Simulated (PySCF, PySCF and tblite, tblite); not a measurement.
# C5H7ClO: a path driven as rotation about a bond, and NMR exchange, part 2 of 2

PySCF and tblite. Atoms count from 0. The steps go on from the part before.

## (10) Shieldings, start: PBE/pcSseg-1

Job settings and geometry (Å):

```
{"job": {"kind": "nmr", "xc": "PBE", "basis": "pcSseg-1", "pop": false}, "charge": 0, "multiplicity": 1}
C     -2.626510     0.650454    -0.027689
O     -1.223776     0.575608    -0.112750
C     -0.670100    -0.604640     0.252208
C      0.650864    -0.826023     0.225391
C      1.612743     0.160197    -0.190480
C      2.924072    -0.069944    -0.212977
Cl     4.065274     1.114423    -0.711333
H     -2.901083     1.651762    -0.354317
H     -2.971921     0.497183     1.000222
H     -3.105231    -0.087612    -0.679991
H     -1.358920    -1.378765     0.573631
H      1.016398    -1.793530     0.530904
H      1.216247     1.118499    -0.491053
H      3.371265    -1.008086     0.076506
```

Log:

```text
coarse grid: 12480 points
cycle   1  E = -729.3849188121  dE =  8.014e-01  |g| = 6.414e-01  |ddm| = 3.494e+00
cycle   2  E = -729.1818915894  dE =  2.030e-01  |g| = 1.162e+00  |ddm| = 1.830e+00
cycle   3  E = -729.4609809397  dE = -2.791e-01  |g| = 2.526e-01  |ddm| = 1.413e+00
cycle   4  E = -729.4733860202  dE = -1.241e-02  |g| = 1.197e-01  |ddm| = 3.429e-01
cycle   5  E = -729.4769811862  dE = -3.595e-03  |g| = 4.349e-02  |ddm| = 1.546e-01
cycle   6  E = -729.4774869453  dE = -5.058e-04  |g| = 8.026e-03  |ddm| = 4.763e-02
cycle   7  E = -729.4775026389  dE = -1.569e-05  |g| = 2.732e-03  |ddm| = 1.067e-02
cycle   8  E = -729.4775043357  dE = -1.697e-06  |g| = 7.702e-04  |ddm| = 3.533e-03
final grid: 116600 points
cycle   9  E = -729.5472052825  dE = -6.873e-06  |g| = 1.998e-02  |ddm| = 4.069e-02
cycle  10  E = -729.5469039991  dE =  3.013e-04  |g| = 4.304e-02  |ddm| = 4.807e-02
cycle  11  E = -729.5472681946  dE = -3.642e-04  |g| = 8.339e-03  |ddm| = 4.121e-02
cycle  12  E = -729.5472858470  dE = -1.765e-05  |g| = 2.087e-03  |ddm| = 9.832e-03
cycle  13  E = -729.5472869993  dE = -1.152e-06  |g| = 6.464e-04  |ddm| = 2.632e-03
cycle  14  E = -729.5472871011  dE = -1.018e-07  |g| = 2.168e-04  |ddm| = 6.927e-04
cycle  15  E = -729.5472871129  dE = -1.181e-08  |g| = 5.201e-05  |ddm| = 2.162e-04
cycle  16  E = -729.5472871135  dE = -6.401e-10  |g| = 1.159e-05  |ddm| = 6.284e-05
converged SCF energy = -729.5472871135

GIAO shielding tensors (ppm)
atom      isotropic    diamagn.    paramagn.     s11        s22        s33       span
  0 C      120.508     242.705    -122.197     86.453     93.161    181.910     95.457
  1 O      216.635     399.648    -183.012     95.387    258.483    296.036    200.649
  2 C       31.179     254.218    -223.039    -43.656     53.292     83.902    127.558
  3 C       73.726     255.000    -181.274    -18.207     95.090    144.293    162.500
  4 C       50.417     252.053    -201.636    -53.094     53.604    150.742    203.836
  5 C       55.022     250.953    -195.931    -25.556     78.596    112.026    137.583
  6 Cl     711.198    1144.743    -433.545    513.335    687.561    932.697    419.363
  7 H       27.556      27.984      -0.429     23.868     25.811     32.988      9.120
  8 H       27.775      27.968      -0.192     24.409     25.597     33.319      8.910
  9 H       27.777      27.946      -0.169     24.415     25.599     33.316      8.901
 10 H       25.704      32.132      -6.429     23.332     25.265     28.514      5.182
 11 H       26.521      32.685      -6.165     24.849     25.358     29.354      4.505
 12 H       24.654      31.956      -7.302     21.112     21.681     31.170     10.058
 13 H       25.658      29.695      -4.037     21.455     26.070     29.447      7.992
```

Run time: 20 s. Hardware: 1 thread of Arm Neoverse V2, shared host; peak memory 0.65 GiB.

In short: HOMO -4.94 eV, LUMO -1.53 eV; dipole 3.68 D.

## (11) Single-point energy, saddle of leg 1: PBE/pcSseg-1

Job settings and geometry (Å):

```
{"job": {"kind": "sp", "xc": "PBE", "basis": "pcSseg-1", "pop": false}, "charge": 0, "multiplicity": 1}
C     -2.034600     0.833105     0.120430
O     -1.624553    -0.150452    -0.810458
C     -0.861367    -1.163823    -0.290887
C      0.443386    -1.071017    -0.016640
C      1.233536     0.116516    -0.232521
C      2.505838     0.211453     0.148255
Cl     3.453999     1.615726    -0.120777
H     -2.548611     1.599326    -0.456868
H     -1.184161     1.276131     0.647420
H     -2.725552     0.409005     0.858323
H     -1.397287    -2.097073    -0.140912
H      0.950712    -1.936088     0.383569
H      0.754932     0.938171    -0.745419
H      3.033728    -0.580980     0.656484
```

Log:

```text
coarse grid: 12480 points
cycle   1  E = -729.3750711735  dE =  7.855e-01  |g| = 6.488e-01  |ddm| = 3.483e+00
cycle   2  E = -729.1559152738  dE =  2.192e-01  |g| = 1.202e+00  |ddm| = 2.288e+00
cycle   3  E = -729.4509341105  dE = -2.950e-01  |g| = 2.499e-01  |ddm| = 1.851e+00
cycle   4  E = -729.4630364804  dE = -1.210e-02  |g| = 1.266e-01  |ddm| = 3.526e-01
cycle   5  E = -729.4670605436  dE = -4.024e-03  |g| = 4.414e-02  |ddm| = 1.536e-01
cycle   6  E = -729.4675627749  dE = -5.022e-04  |g| = 9.143e-03  |ddm| = 4.694e-02
cycle   7  E = -729.4675832045  dE = -2.043e-05  |g| = 2.827e-03  |ddm| = 1.233e-02
cycle   8  E = -729.4675849447  dE = -1.740e-06  |g| = 8.365e-04  |ddm| = 4.302e-03
final grid: 116600 points
cycle   9  E = -729.5385309065  dE = -2.915e-05  |g| = 1.774e-02  |ddm| = 4.681e-02
cycle  10  E = -729.5383824081  dE =  1.485e-04  |g| = 3.277e-02  |ddm| = 3.849e-02
cycle  11  E = -729.5385856451  dE = -2.032e-04  |g| = 5.918e-03  |ddm| = 3.184e-02
cycle  12  E = -729.5385936188  dE = -7.974e-06  |g| = 1.885e-03  |ddm| = 7.998e-03
cycle  13  E = -729.5385945793  dE = -9.605e-07  |g| = 5.174e-04  |ddm| = 2.277e-03
cycle  14  E = -729.5385946452  dE = -6.589e-08  |g| = 1.716e-04  |ddm| = 5.767e-04
cycle  15  E = -729.5385946520  dE = -6.761e-09  |g| = 5.237e-05  |ddm| = 1.900e-04
cycle  16  E = -729.5385946526  dE = -6.744e-10  |g| = 1.251e-05  |ddm| = 5.908e-05
converged SCF energy = -729.5385946526
```

It took 15 s on 1 thread of Arm Neoverse V2, shared host; peak memory 0.47 GiB.

In short: HOMO -5.50 eV, LUMO -1.92 eV; dipole 1.85 D.

## (12) Shieldings, end: PBE/pcSseg-1

Job settings and geometry (Å):

```
{"job": {"kind": "nmr", "xc": "PBE", "basis": "pcSseg-1", "pop": false}, "charge": 0, "multiplicity": 1}
C     -1.952876     0.839597     0.060393
O     -2.022300    -0.564138    -0.040414
C     -0.906268    -1.313638    -0.100427
C      0.406865    -1.037214    -0.087995
C      1.116961     0.213977    -0.002235
C      2.449995     0.256040    -0.006485
Cl     3.325717     1.732519     0.094496
H     -1.455476     1.276989    -0.809602
H     -1.445419     1.147838     0.978589
H     -2.987039     1.182123     0.090796
H     -1.211029    -2.351051    -0.173159
H      1.051637    -1.903435    -0.153191
H      0.575972     1.142780     0.067513
H      3.076968    -0.618934    -0.072721
```

Log:

```text
coarse grid: 12480 points
cycle   1  E = -729.3865847210  dE =  8.013e-01  |g| = 6.174e-01  |ddm| = 3.506e+00
cycle   2  E = -729.2107216096  dE =  1.759e-01  |g| = 1.095e+00  |ddm| = 1.659e+00
cycle   3  E = -729.4480052208  dE = -2.373e-01  |g| = 3.002e-01  |ddm| = 1.319e+00
cycle   4  E = -729.4677719417  dE = -1.977e-02  |g| = 1.219e-01  |ddm| = 3.835e-01
cycle   5  E = -729.4714946661  dE = -3.723e-03  |g| = 3.732e-02  |ddm| = 1.434e-01
cycle   6  E = -729.4718503480  dE = -3.557e-04  |g| = 9.423e-03  |ddm| = 4.307e-02
cycle   7  E = -729.4718714072  dE = -2.106e-05  |g| = 3.594e-03  |ddm| = 1.263e-02
cycle   8  E = -729.4718738740  dE = -2.467e-06  |g| = 1.667e-03  |ddm| = 4.970e-03
final grid: 116600 points
cycle   9  E = -729.5426018232  dE = -3.535e-05  |g| = 1.921e-02  |ddm| = 6.224e-02
cycle  10  E = -729.5423041197  dE =  2.977e-04  |g| = 4.185e-02  |ddm| = 4.392e-02
cycle  11  E = -729.5426513371  dE = -3.472e-04  |g| = 9.785e-03  |ddm| = 4.026e-02
cycle  12  E = -729.5426781248  dE = -2.679e-05  |g| = 1.719e-03  |ddm| = 1.118e-02
cycle  13  E = -729.5426788000  dE = -6.752e-07  |g| = 5.846e-04  |ddm| = 2.120e-03
cycle  14  E = -729.5426788796  dE = -7.969e-08  |g| = 1.954e-04  |ddm| = 6.147e-04
cycle  15  E = -729.5426788883  dE = -8.613e-09  |g| = 6.337e-05  |ddm| = 2.128e-04
cycle  16  E = -729.5426788892  dE = -9.873e-10  |g| = 1.536e-05  |ddm| = 6.858e-05
converged SCF energy = -729.5426788892

GIAO shielding tensors (ppm)
atom      isotropic    diamagn.    paramagn.     s11        s22        s33       span
  0 C      121.091     248.036    -126.944     95.086     98.510    169.678     74.591
  1 O      184.348     392.605    -208.257     53.948    208.081    291.013    237.065
  2 C       34.082     247.755    -213.674    -50.643     54.603     98.285    148.928
  3 C       77.454     256.534    -179.080    -12.344    102.712    141.996    154.340
  4 C       49.508     253.815    -204.307    -50.961     58.284    141.201    192.162
  5 C       54.720     250.570    -195.850    -27.819     80.512    111.467    139.286
  6 Cl     714.242    1145.470    -431.228    523.423    678.473    940.830    417.407
  7 H       27.432      31.137      -3.706     24.137     26.634     31.524      7.387
  8 H       27.432      31.167      -3.735     24.139     26.632     31.525      7.386
  9 H       27.425      28.018      -0.594     23.614     26.392     32.268      8.654
 10 H       25.589      29.070      -3.481     21.444     26.996     28.328      6.883
 11 H       26.529      32.707      -6.179     24.052     25.616     29.918      5.866
 12 H       24.595      33.367      -8.772     20.413     21.614     31.758     11.345
 13 H       25.680      30.291      -4.611     21.813     25.990     29.237      7.424
```

It took 21 s on 1 thread of Arm Neoverse V2, shared host; peak memory 0.64 GiB.

This run: HOMO -5.05 eV, LUMO -1.52 eV; dipole 1.44 D.

## (13) Second level: PBE/pcSseg-1 + D3(BJ)

Job settings and geometry (Å):

```
{"job": {"smiles": "CO/C=C\\C=C\\Cl", "charge": 0, "mult": 1, "motion": "rotation", "what": "enol ether", "atoms": [2, 1], "drives": [{"terms": [["t", [3, 2, 1, 0], 0.5], ["t", [10, 2, 1, 0], 0.5]], "by": 180, "n": 12}], "study": "path", "level": {"kind": "nmr", "xc": "PBE", "basis": "pcSseg-1", "wide": true}, "fields": [90, 270, 360], "first": 3, "seed": 4, "kind": "pathvar"}, "charge": 0, "multiplicity": 1}
C     -2.626510     0.650454    -0.027689
O     -1.223776     0.575608    -0.112750
C     -0.670100    -0.604640     0.252208
C      0.650864    -0.826023     0.225391
C      1.612743     0.160197    -0.190480
C      2.924072    -0.069944    -0.212977
Cl     4.065274     1.114423    -0.711333
H     -2.901083     1.651762    -0.354317
H     -2.971921     0.497183     1.000222
H     -3.105231    -0.087612    -0.679991
H     -1.358920    -1.378765     0.573631
H      1.016398    -1.793530     0.530904
H      1.216247     1.118499    -0.491053
H      3.371265    -1.008086     0.076506
```

Log:

```text
stationary points (kcal/mol above the start)
  n  kind          group   xTB      DFT    lowest mode
  0  minimum      Cs       0.00     0.00      56.4
  1  saddle       C1       5.88     4.99     -87.1
  2  minimum      Cs       1.67     2.35      81.2

GFN2-xTB energies: T/K, barrier G, reaction G (kcal/mol), k forward, k back (1/s)
 150.00     5.68     2.27   3.34e+04   6.73e+07
 200.00     5.77     2.33   4.17e+06   1.47e+09
 250.00     5.87     2.39   7.74e+07   9.59e+09
 298.15     5.98     2.46   5.18e+08   3.28e+10
 350.00     6.10     2.52   2.26e+09   8.53e+10
 400.00     6.23     2.59   6.58e+09   1.71e+11
 500.00     6.51     2.71   2.99e+10   4.59e+11

PBE0/pcSseg-1 + D3(BJ) energies: T/K, barrier G, reaction G (kcal/mol), k forward, k back (1/s)
 150.00     4.30     3.25    3.4e+06   1.84e+11
 200.00     4.39     3.31   1.34e+08   5.54e+11
 250.00     4.49     3.38   1.24e+09   1.11e+12
 298.15     4.60     3.44    5.3e+09   1.76e+12
 350.00     4.72     3.51   1.64e+10   2.53e+12
 400.00     4.85     3.57   3.73e+10   3.32e+12
 500.00     5.13     3.69    1.2e+11   4.93e+12

PBE/pcSseg-1 + D3(BJ) energies: T/K, barrier G, reaction G (kcal/mol), k forward, k back (1/s)
 150.00     4.79     2.94   6.62e+05   1.28e+10
 200.00     4.88     3.00   3.92e+07   7.51e+10
 250.00     4.98     3.07   4.65e+08   2.24e+11
 298.15     5.08     3.13   2.33e+09    4.6e+11
 350.00     5.21     3.20   8.14e+09   8.09e+11
 400.00     5.34     3.26   2.02e+10   1.22e+12
 500.00     5.62     3.39   7.32e+10   2.22e+12
```

It took 1.7 min on 1 thread of Arm Neoverse V2, shared host; peak memory 0.75 GiB. This counts the runs that the step sums up.

Barriers by level (kcal/mol; entropies in cal/(mol K)). Zero-point and thermal terms come from xTB in every row. ΔG‡ leaves symmetry out; the rate counts equivalent paths (a factor of 2); effective ΔG‡, where given, is the barrier that would give that rate by Eyring's equation alone:

| level | ΔE‡ | with zero-point | ΔH‡ | ΔS‡ | ΔG‡ (298 K) | ΔE of reaction | k at 298 K (1/s) | effective ΔG‡ |
| --- | --- | --- | --- | --- | --- | --- | --- | --- |
| GFN2-xTB | 5.88 | 5.52 | 5.03 | -3.2 | 5.98 | 1.67 | 5.2e+08 | 5.56 |
| PBE0/pcSseg-1 + D3(BJ) | 4.50 | 4.14 | 3.66 | -3.2 | 4.60 | 2.65 | 5.3e+09 | 4.19 |
| PBE/pcSseg-1 + D3(BJ) | 4.99 | 4.63 | 4.14 | -3.2 | 5.08 | 2.35 | 2.3e+09 | 4.67 |

## (14) Results

This closing draws on all 2 parts.

| quantity | value |
| --- | --- |
| barrier (PBE0/pcSseg-1 + D3(BJ)) | ΔE‡ 4.5, ΔG‡(298 K) 4.6 kcal/mol |
| barrier (GFN2-xTB) | ΔE‡ 5.9 kcal/mol |
| rate at 298 K | 5.3e+09 s⁻¹ |
| end of the path | 2.6 kcal/mol from the start |

In words: The barrier is 4.5 kcal/mol at the DFT level (xTB: 5.9); with thermal terms and the count of paths the DFT value gives a rate of 5.3e+09 s⁻¹ at 298 K. An error of 1.4 kcal/mol changes that rate tenfold. PBE/pcSseg-1 + D3(BJ) moves the barrier from 4.5 to 5.0 kcal/mol.
